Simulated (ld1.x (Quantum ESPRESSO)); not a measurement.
# A PAW potential for Lu, from input to tests

Do these settings give a usable potential? It is generated, then checked for transferability, scattering, ghosts and hardness.

The numbers are computed with ld1.x (Quantum ESPRESSO) 7.5 (PBE, scalar-relativistic, spin-unpolarised reference atom).

## 1. The design

Typed settings, in words:

| Quantity | Value |
| --- | --- |
| element | lutetium (Lu, Z = 71) |
| type | PAW |
| frozen core | [Kr] 4d10 |
| valence charge | 25 |
| reference configuration | 4f14 5s2 5p6 5d1 6s2 6p0 |
| partial waves | 5s (bound): rcut 1.55, rcutus 1.90 bohr; 6s (bound): rcut 1.55, rcutus 1.90 bohr; 5p (bound): rcut 1.85, rcutus 2.30 bohr; 6p (bound, empty): rcut 1.85, rcutus 2.30 bohr; 5d (bound): rcut 1.60, rcutus 2.00 bohr; 5d channel at 0.5 Ry: rcut 1.60, rcutus 2.00 bohr; 4f (bound): rcut 1.00, rcutus 1.05 bohr; 4f channel at -0.35 Ry: rcut 1.00, rcutus 1.05 bohr |
| local potential | all-electron potential smoothed inside 1.55 bohr (lloc = -2) |
| core correction | Bessel-smoothed model core, default radius (core density twice the valence density) |
| augmentation charge | BESSEL, radius 0.70 bohr |

## 2. The generation run

Lu.in

```
 &input
   title='Lu', zed=71., rel=1, dft='PBE', iswitch=3,
   config='[Xe] 4f14 5d1 6s2 6p0',
   nld=4, rlderiv=2.50, eminld=-6.0, emaxld=5.0, deld=0.02
 /
 &inputp
   pseudotype=3, lpaw=.true., tm=.true., lloc=-2, rcloc=1.55,
   nlcc=.true., new_core_ps=.true.,
   which_augfun='BESSEL', rmatch_augfun=0.70,
   file_pseudopw='Lu.UPF', file_wfcaegen='ae.wfc', file_wfcncgen='nc.wfc', file_beta='beta', file_chi='chi', file_wfcusgen='us.wfc'
 /
8
5S  1  0   2.00   0.00  1.55  1.90  0.0
6S  2  0   2.00   0.00  1.55  1.90  0.0
5P  2  1   6.00   0.00  1.85  2.30  0.0
6P  3  1   0.00   0.00  1.85  2.30  0.0
5D  3  2   1.00   0.00  1.60  2.00  0.0
5D  3  2   0.00   0.50  1.60  2.00  0.0
4F  4  3  14.00   0.00  1.00  1.05  0.0
4F  4  3   0.00  -0.35  1.00  1.05  0.0
 &test
   configts(1)='4f14 5s2 5p6 5d1 6s2 6p0'
 /
```

Run with:

```bash
$ ld1.x < Lu.in > Lu.out
```

Output in Lu.out (without the banner and most projector matrices):

```text
     Program LD1 v.7.5
     --------------------------- All-electron run ----------------------------

     Lu
     scalar relativistic calculation

     atomic number is 71.00
     dft =PBE   lsd =0 sic =0 latt =0  beta=0.20 tr2=1.0E-14
     Exchange-correlation= PBE
                           (   1   4   3   4   0   0   0)
     mesh =1271 r(mesh) = 100.71756 a.u. xmin = -7.00 dx = 0.01250
     1 Ry =  13.60569312 eV, c = 137.03599908

     n l     nl                  e(Ry)          e(Ha)          e(eV)
     1 0     1S 1( 2.00)     -4648.5360     -2324.2680    -63246.5547
     2 0     2S 1( 2.00)      -791.2845      -395.6422    -10765.9736
     2 1     2P 1( 6.00)      -696.0548      -348.0274     -9470.3078
     3 0     3S 1( 2.00)      -179.3236       -89.6618     -2439.8215
     3 1     3P 1( 6.00)      -150.7516       -75.3758     -2051.0794
     4 0     4S 1( 2.00)       -35.6988       -17.8494      -485.7065
     4 1     4P 1( 6.00)       -26.3256       -13.1628      -358.1779
     3 2     3D 1(10.00)      -116.4756       -58.2378     -1584.7315
     5 0     5S 1( 2.00)        -4.4877        -2.2439       -61.0585
     5 1     5P 1( 6.00)        -2.3270        -1.1635       -31.6611
     4 2     4D 1(10.00)       -14.1055        -7.0527      -191.9148
     4 3     4F 1(14.00)        -0.7073        -0.3537        -9.6238
     5 2     5D 1( 1.00)        -0.1286        -0.0643        -1.7493
     6 0     6S 1( 2.00)        -0.3424        -0.1712        -4.6591
     6 1     6P 1( 0.00)        -0.0988        -0.0494        -1.3448

     final scf error:  8.3E-15 reached in  37 iterations

     Etot =  -29126.697660 Ry,  -14563.348830 Ha, -396288.910042 eV

     Ekin =   31830.985536 Ry,   15915.492768 Ha,  433082.621009 eV
     Encl =  -71781.075823 Ry,  -35890.537911 Ha, -976631.289685 eV
     Eh   =   11423.681959 Ry,    5711.840979 Ha,  155427.111063 eV
     Exc  =    -600.289331 Ry,    -300.144666 Ha,   -8167.352428 eV

     normalization and overlap integrals

     s(1S/1S) =  1.000000  <r> =   0.0193  <r2> =    0.0005  r(max) =   0.0121
     s(2S/2S) =  1.000000  <r> =   0.0818  <r2> =    0.0079  r(max) =   0.0689
     s(2P/2P) =  1.000000  <r> =   0.0729  <r2> =    0.0065  r(max) =   0.0564
     s(3S/3S) =  1.000000  <r> =   0.2126  <r2> =    0.0517  r(max) =   0.1969
     s(3P/3P) =  1.000000  <r> =   0.2123  <r2> =    0.0523  r(max) =   0.1920
     s(4S/4S) =  1.000000  <r> =   0.4779  <r2> =    0.2579  r(max) =   0.4437
     s(4P/4P) =  1.000000  <r> =   0.5078  <r2> =    0.2935  r(max) =   0.4664
     s(3D/3D) =  1.000000  <r> =   0.1925  <r2> =    0.0434  r(max) =   0.1572
     s(5S/5S) =  1.000000  <r> =   1.1711  <r2> =    1.5453  r(max) =   1.0380
     s(5P/5P) =  1.000000  <r> =   1.3946  <r2> =    2.2180  r(max) =   1.1910
     s(4D/4D) =  1.000000  <r> =   0.5475  <r2> =    0.3481  r(max) =   0.4782
     s(4F/4F) =  1.000000  <r> =   0.7246  <r2> =    0.7011  r(max) =   0.4664
     s(5D/5D) =  1.000000  <r> =   2.9304  <r2> =   11.0633  r(max) =   1.8447
     s(6S/6S) =  1.000000  <r> =   3.6444  <r2> =   15.1664  r(max) =   3.0797
     s(6P/6P) =  1.000000  <r> =   5.3952  <r2> =   33.9240  r(max) =   4.2623

     ------------------------ End of All-electron run ------------------------

     --------------------- Generating PAW atomic setup --------------------

      Generating local potential from pseudized AE potential:
      Matching radius rcloc =   1.5500
      Enforcing V''(0)=0 (lloc=-2)

      Local pseudo, rcloc= 1.549 Estimated cut-off energy=    13.25 Ry

      Computing core charge for nlcc:

       r > 0.57 : true rho core
      Core charge pseudized with two Bessel functions
      Integrated core pseudo-charge :  25.80
      Wfc-us  5S rcutus= 1.891  Estimated cut-off energy=    15.41 Ry
      Wfc-us  6S rcutus= 1.891  Estimated cut-off energy=    31.02 Ry
      Wfc-us  5P rcutus= 2.310  Estimated cut-off energy=    16.08 Ry
      Wfc-us  6P rcutus= 2.310  Estimated cut-off energy=    29.94 Ry
      Wfc-us  5D rcutus= 1.988  Estimated cut-off energy=    28.19 Ry
      Wfc-us  5D rcutus= 1.988  Estimated cut-off energy=    29.70 Ry
      Wfc-us  4F rcutus= 1.038  Estimated cut-off energy=   147.14 Ry
      Wfc-us  4F rcutus= 1.038  Estimated cut-off energy=   150.39 Ry

     Required augmentation: BESSEL   radius:    0.700000
     Suggested rho cutoff for augmentation: 311.44 Ry

     Estimated PAW energy =-1079.837293 Ryd

     The PAW screened D coefficients
     4.56825     2.28225     0.00000     0.00000     0.00000     0.00000
     0.00000     0.00000
     2.28225     0.88133     0.00000     0.00000     0.00000     0.00000
     0.00000     0.00000
     0.00000     0.00000    -0.36685     0.53207     0.00000     0.00000
     0.00000     0.00000
     0.00000     0.00000     0.53207     0.16208     0.00000     0.00000
     0.00000     0.00000
     0.00000     0.00000     0.00000     0.00000     0.05074     0.04730
     0.00000     0.00000
     0.00000     0.00000     0.00000     0.00000     0.04730     0.04636
     0.00000     0.00000
     0.00000     0.00000     0.00000     0.00000     0.00000     0.00000
    -8.22290    -4.43304
     0.00000     0.00000     0.00000     0.00000     0.00000     0.00000
    -4.43304    -2.39034

     The PAW descreened D coefficients (US)
    -6.56993    -4.12264     0.00000     0.00000     0.00000     0.00000
     0.00000     0.00000
    -4.12264    -2.24621     0.00000     0.00000     0.00000     0.00000
     0.00000     0.00000
     0.00000     0.00000     6.57576    -3.40026     0.00000     0.00000
     0.00000     0.00000
     0.00000     0.00000    -3.40026    -3.00343     0.00000     0.00000
     0.00000     0.00000
     0.00000     0.00000     0.00000     0.00000    -0.33205    -0.25121
     0.00000     0.00000
     0.00000     0.00000     0.00000     0.00000    -0.25121    -0.17544
     0.00000     0.00000
     0.00000     0.00000     0.00000     0.00000     0.00000     0.00000
     0.40150     0.40176
     0.00000     0.00000     0.00000     0.00000     0.00000     0.00000
     0.40176     0.32071

     ------------------- End of pseudopotential generation -------------------

     [... the all-electron block is printed once more ...]


     Computing logarithmic derivative in   2.50575
     Computing logarithmic derivative in   2.50575
     Computing the partial wave expansion
     R is outside the sphere for l=    0 j= 0.00
     R is outside the sphere for l=    0 j= 0.00
     R is outside the sphere for l=    1 j= 0.00
     R is outside the sphere for l=    1 j= 0.00
     R is outside the sphere for l=    2 j= 0.00
     R is outside the sphere for l=    2 j= 0.00
     R is outside the sphere for l=    3 j= 0.00
     R is outside the sphere for l=    3 j= 0.00

     ---------------------- Testing the pseudopotential ----------------------

     Lu
     scalar relativistic calculation

     atomic number is 71.00   valence charge is 25.00
     dft = SLA  PW   PBX  PBC   lsd =0 sic =0 latt =0  beta=0.20 tr2=1.0E-14
     mesh =1271 r(mesh) = 100.71756 xmin = -7.00 dx = 0.01250

     n l     nl             e AE (Ry)        e PS (Ry)    De AE-PS (Ry)
     4 3     4F   1(14.00)       -0.70733       -0.70755        0.00022
     1 0     5S   1( 2.00)       -4.48772       -4.48771       -0.00001
     2 1     5P   1( 6.00)       -2.32704       -2.32715        0.00011
     3 2     5D   1( 1.00)       -0.12857       -0.12858        0.00001
     2 0     6S   1( 2.00)       -0.34244       -0.34242       -0.00002
     3 1     6P   1( 0.00)       -0.09884       -0.09882       -0.00002

     eps = 5.9E-15  iter = 17

     Etot =  -29126.697660 Ry,  -14563.348830 Ha, -396288.910042 eV
     Etotps = -1079.837301 Ry,    -539.918650 Ha,  -14691.934938 eV

     Ekin =     984.106616 Ry,     492.053308 Ha,   13389.452616 eV
     Encl =   -1992.717282 Ry,    -996.358641 Ha,  -27112.299819 eV
     Ehrt =     529.062068 Ry,     264.531034 Ha,    7198.256147 eV
     Ecxc =    -600.288703 Ry,    -300.144352 Ha,   -8167.343881 eV
     (Ecc =    -109.579737 Ry,     -54.789869 Ha,   -1490.908274 eV)

     ---------------------- End of pseudopotential test ----------------------
```

It took 2.8 s on 1 thread of Neoverse-V1, shared host. (Generation and the later configuration tests together.)

All-electron and pseudo partial waves u(r) = r·R(r), from the program's wave files:

```csv
r (bohr),5d AE,5d PS
0.115,0.1521,0.0011
0.230,-0.0129,0.0085
0.345,-0.2031,0.0273
0.460,-0.2238,0.0608
0.575,-0.1294,0.1096
0.690,0.0070,0.1717
0.805,0.1440,0.2430
0.920,0.2642,0.3179
1.035,0.3625,0.3903
1.150,0.4390,0.4548
1.265,0.4963,0.5077
1.380,0.5373,0.5471
1.495,0.5651,0.5731
1.610,0.5824,0.5878
1.725,0.5914,0.5940
1.840,0.5941,0.5948
1.955,0.5921,0.5921
2.070,0.5864,0.5864
2.185,0.5781,0.5781
2.300,0.5678,0.5678
2.415,0.5563,0.5563
2.530,0.5438,0.5438
2.645,0.5307,0.5307
2.760,0.5172,0.5172
2.875,0.5035,0.5035
2.990,0.4897,0.4897
```

## 3. Transferability test

Lu.test.in

```
 &input
   title='Lu', zed=71., rel=1, dft='PBE', iswitch=2,
   config='[Xe] 4f14 5d1 6s2 6p0'
 /
 &test
   file_pseudo='Lu.UPF', nconf=8,
   configts(1)='4f14 5s2 5p6 5d1 6s2 6p0',
   configts(2)='4f14 5s2 5p6 5d1 6s1 6p0',
   configts(3)='4f14 5s2 5p6 5d1 6s0 6p0',
   configts(4)='4f14 5s2 5p6 5d0 6s0 6p0',
   configts(5)='4f13 5s2 5p6 5d2 6s2 6p0',
   configts(6)='4f14 5s2 5p6 5d1 6s0 6p1',
   configts(7)='4f14 5s2 5p6 5d0 6s2 6p0',
   configts(8)='4f14 5s2 5p6 5d1 6s0 6p2'
 /
```

Run with:

```bash
$ ld1.x < Lu.test.in > Lu.test.out
```

Lu.test.out, the pseudopotential blocks, each with the warnings that came before it:

```text
     ---------------------- Testing the pseudopotential ----------------------

     Lu
     scalar relativistic calculation

     atomic number is 71.00   valence charge is 25.00
     dft =SLA  PW   PBX  PBC   lsd =0 sic =0 latt =0  beta=0.20 tr2=1.0E-14
     mesh =1271 r(mesh) = 100.71756 xmin = -7.00 dx = 0.01250

     n l     nl             e AE (Ry)        e PS (Ry)    De AE-PS (Ry)
     4 3     4F   1(14.00)       -0.70733       -0.70755        0.00022
     1 0     5S   1( 2.00)       -4.48772       -4.48771       -0.00001
     2 1     5P   1( 6.00)       -2.32704       -2.32715        0.00011
     3 2     5D   1( 1.00)       -0.12857       -0.12858        0.00001
     2 0     6S   1( 2.00)       -0.34244       -0.34242       -0.00002
     3 1     6P   1( 0.00)       -0.09884       -0.09882       -0.00002

     eps = 6.5E-15  iter = 17

     Etot =  -29126.697660 Ry,  -14563.348830 Ha, -396288.910042 eV
     Etotps = -1079.837301 Ry,    -539.918650 Ha,  -14691.934939 eV

     Ekin =     984.106616 Ry,     492.053308 Ha,   13389.452619 eV
     Encl =   -1992.717282 Ry,    -996.358641 Ha,  -27112.299825 eV
     Ehrt =     529.062069 Ry,     264.531034 Ha,    7198.256148 eV
     Ecxc =    -600.288703 Ry,    -300.144352 Ha,   -8167.343881 eV
     (Ecc =    -109.579737 Ry,     -54.789869 Ha,   -1490.908274 eV)

     ---------------------- End of pseudopotential test ----------------------

     ---------------------- Testing the pseudopotential ----------------------

     Lu
     scalar relativistic calculation

     atomic number is 71.00   valence charge is 25.00
     dft =SLA  PW   PBX  PBC   lsd =0 sic =0 latt =0  beta=0.20 tr2=1.0E-14
     mesh =1271 r(mesh) = 100.71756 xmin = -7.00 dx = 0.01250

     n l     nl             e AE (Ry)        e PS (Ry)    De AE-PS (Ry)
     4 3     4F   1(14.00)       -1.20018       -1.17426       -0.02591  !
     1 0     5S   1( 2.00)       -4.98116       -4.97906       -0.00210
     2 1     5P   1( 6.00)       -2.82057       -2.80713       -0.01344  !
     3 2     5D   1( 1.00)       -0.57837       -0.57577       -0.00260
     2 0     6S   1( 1.00)       -0.75043       -0.75289        0.00246
     3 1     6P   1( 0.00)       -0.44222       -0.44664        0.00442

     eps = 5.2E-15  iter = 28

     Etot =  -29126.156336 Ry,  -14563.078168 Ha, -396281.544964 eV
     Etotps = -1079.294753 Ry,    -539.647377 Ha,  -14684.553201 eV
     dEtot_ae =       0.541323 Ry
     dEtot_ps =       0.542548 Ry,   Delta E=      -0.001224 Ry

     Ekin =     984.667674 Ry,     492.333837 Ha,   13397.086201 eV
     Encl =   -1981.429902 Ry,    -990.714951 Ha,  -26958.727193 eV
     Ehrt =     517.521402 Ry,     258.760701 Ha,    7041.237377 eV
     Ecxc =    -600.053927 Ry,    -300.026963 Ha,   -8164.149586 eV
     (Ecc =    -109.579737 Ry,     -54.789869 Ha,   -1490.908274 eV)

     ---------------------- End of pseudopotential test ----------------------

     ---------------------- Testing the pseudopotential ----------------------

     Lu
     scalar relativistic calculation

     atomic number is 71.00   valence charge is 25.00
     dft =SLA  PW   PBX  PBC   lsd =0 sic =0 latt =0  beta=0.20 tr2=1.0E-14
     mesh =1271 r(mesh) = 100.71756 xmin = -7.00 dx = 0.01250

     n l     nl             e AE (Ry)        e PS (Ry)    De AE-PS (Ry)
     4 3     4F   1(14.00)       -1.78679       -1.72643       -0.06036  !
     1 0     5S   1( 2.00)       -5.56918       -5.56668       -0.00250
     2 1     5P   1( 6.00)       -3.40536       -3.37695       -0.02841  !
     3 2     5D   1( 1.00)       -1.10711       -1.10129       -0.00583  !
     2 0     6S   1( 0.00)       -1.21097       -1.22115        0.01018  !
     3 1     6P   1( 0.00)       -0.83773       -0.85574        0.01802  !

     eps = 7.5E-15  iter = 25

     Etot =  -29125.180370 Ry,  -14562.590185 Ha, -396268.266270 eV
     Etotps = -1078.312871 Ry,    -539.156436 Ha,  -14671.194018 eV
     dEtot_ae =       1.517289 Ry
     dEtot_ps =       1.524430 Ry,   Delta E=      -0.007140 Ry

     Ekin =     985.436780 Ry,     492.718390 Ha,   13407.550422 eV
     Encl =   -1968.286314 Ry,    -984.143157 Ha,  -26779.899566 eV
     Ehrt =     504.354588 Ry,     252.177294 Ha,    6862.093755 eV
     Ecxc =    -599.817926 Ry,    -299.908963 Ha,   -8160.938630 eV
     (Ecc =    -109.579737 Ry,     -54.789869 Ha,   -1490.908274 eV)

     ---------------------- End of pseudopotential test ----------------------

     Warning: n=4, l=3 expected 0 nodes, found 1
     ---------------------- Testing the pseudopotential ----------------------

     Lu
     scalar relativistic calculation

     atomic number is 71.00   valence charge is 25.00
     dft =SLA  PW   PBX  PBC   lsd =0 sic =0 latt =0  beta=0.20 tr2=1.0E-14
     mesh =1271 r(mesh) = 100.71756 xmin = -7.00 dx = 0.01250

     n l     nl             e AE (Ry)        e PS (Ry)    De AE-PS (Ry)
     4 3     4F   1(14.00)       -2.66105       -2.63100       -0.03004  !
     1 0     5S   1( 2.00)       -6.44622       -6.44294       -0.00327
     2 1     5P   1( 6.00)       -4.26010       -4.24714       -0.01297  !
     3 2     5D   1( 0.00)       -1.84397       -1.83997       -0.00400
     2 0     6S   1( 0.00)       -1.80314       -1.80782        0.00469
     3 1     6P   1( 0.00)       -1.33444       -1.34429        0.00985  !

     eps = 1.3E-15  iter = 30

     Etot =  -29123.713530 Ry,  -14561.856765 Ha, -396248.308892 eV
     Etotps = -1076.851505 Ry,    -538.425752 Ha,  -14651.311112 eV
     dEtot_ae =       2.984130 Ry
     dEtot_ps =       2.985796 Ry,   Delta E=      -0.001667 Ry

     Ekin =     983.014095 Ry,     491.507048 Ha,   13374.588112 eV
     Encl =   -1944.908164 Ry,    -972.454082 Ha,  -26461.823625 eV
     Ehrt =     484.132602 Ry,     242.066301 Ha,    6586.959616 eV
     Ecxc =    -599.090038 Ry,    -299.545019 Ha,   -8151.035215 eV
     (Ecc =    -109.579737 Ry,     -54.789869 Ha,   -1490.908274 eV)

     ---------------------- End of pseudopotential test ----------------------
```

4 tests gave no usable energy difference (4f13 5s2 5p6 5d2 6s2 6p0; 4f14 5s2 5p6 5d1 6s0 6p1; 4f14 5s2 5p6 5d0 6s2 6p0; 4f14 5s2 5p6 5d1 6s0 6p2); the test run stopped with "negative rho".

Energies count from the reference configuration 4f14 5s2 5p6 5d1 6s2 6p0; the error is all-electron less pseudo. A star marks tests that logged a warning.

```tsv
valence configuration	charge	ΔE all-electron (eV)	error AE − PS (meV)
4f14 5s2 5p6 5d1 6s1 6p0	+1	7.365	-17
4f14 5s2 5p6 5d1 6s0 6p0	+2	20.644	-97
4f14 5s2 5p6 5d0 6s0 6p0 *	+3	40.601	-23
```

## 4. Scattering by logarithmic derivatives

Taken from the files of the generation run. The phase is arctan(r·u′/u) with u = r·R, unwrapped, with energies in Ry. A pole is an energy at which the radial function vanishes at the test radius. The pseudo phase is shifted by a multiple of π to meet the all-electron one at the reference energy. Levels narrower than the energy grid can be missing from the poles. Left out: p, where the overlap operator is not positive , so their phases aren't trusted. The last column is the largest difference on the grid between −1 and +1 Ry.

| channel | radius (bohr) | reference (Ry) | poles AE | poles PS | window around the reference with phases within 0.05 rad (Ry) | largest difference near zero (rad) |
| --- | --- | --- | --- | --- | --- | --- |
| s | 2.51 | -0.34 | -4.41, 3.69 | -4.41, 3.66 | the whole range | 0.000 |
| d | 2.51 | -0.13 | 1.05 | 1.05 | below 3.9 | 0.000 |
| f | 2.51 | -0.71 | -0.68, 4.72 | -0.68, 4.73 | the whole range | 0.001 |

Phases (rad) along the scan:

```csv
E (Ry),f AE,f PS,d AE,d PS
-6.00,1.419,1.419,1.404,1.404
-5.48,1.413,1.413,1.396,1.396
-4.96,1.407,1.407,1.387,1.387
-4.44,1.399,1.399,1.375,1.375
-3.92,1.390,1.390,1.361,1.361
-3.40,1.379,1.379,1.343,1.343
-2.88,1.367,1.367,1.320,1.320
-2.36,1.351,1.351,1.288,1.288
-1.84,1.330,1.330,1.238,1.238
-1.32,1.298,1.298,1.149,1.149
-0.80,1.098,1.097,0.936,0.935
-0.28,-1.854,-1.854,0.043,0.043
0.24,-1.929,-1.929,-1.193,-1.193
0.76,-2.029,-2.030,-1.494,-1.494
1.28,-2.221,-2.221,-1.617,-1.617
1.80,-2.701,-2.702,-1.699,-1.699
2.32,-3.682,-3.684,-1.777,-1.778
2.84,-4.266,-4.266,-1.877,-1.880
3.36,-4.492,-4.492,-2.046,-2.056
3.88,-4.606,-4.605,-2.445,-2.490
4.40,-4.678,-4.677,-3.419,-3.526
4.92,-4.732,-4.731,-4.130,-4.186
```

## 5. Plane-wave convergence, by spherical Bessel functions

This step uses the generator's waves and projectors in a separate script. Basis: spherical Bessel functions vanishing at 20 bohr, q² up to the cutoff; potential fixed at the reference.

No cutoffs are read. The overlap operator is not positive in p (lowest eigenvalue -0.089), so the test is not defined there. The ghost test is not conclusive.

## 6. What came out

| quantity | value |
| --- | --- |
| cutoffs | not determined |
| bound ghosts | not determined |
| largest test error (AE − PS) | -97 meV, for 4f14 5s2 5p6 5d1 6s0 6p0 (4 tests unsolved) |
| largest phase difference near zero energy, channels read | 0.001 rad |
| lowest eigenvalue of the overlap (Bessel basis) | -0.089 (p) |

What this shows: The overlap operator is not positive definite in p, so a plane-wave run would break down once the basis is large enough. The worst unpolarised test, 4f14 5s2 5p6 5d1 6s0 6p0, is off by 97 meV on 20.6 eV; by total energies transferability rates as fair where solved. The test run broke off, so later configurations gave nothing; the verdict rests on few tests. No cutoffs are read. Ghosts could not be judged. 
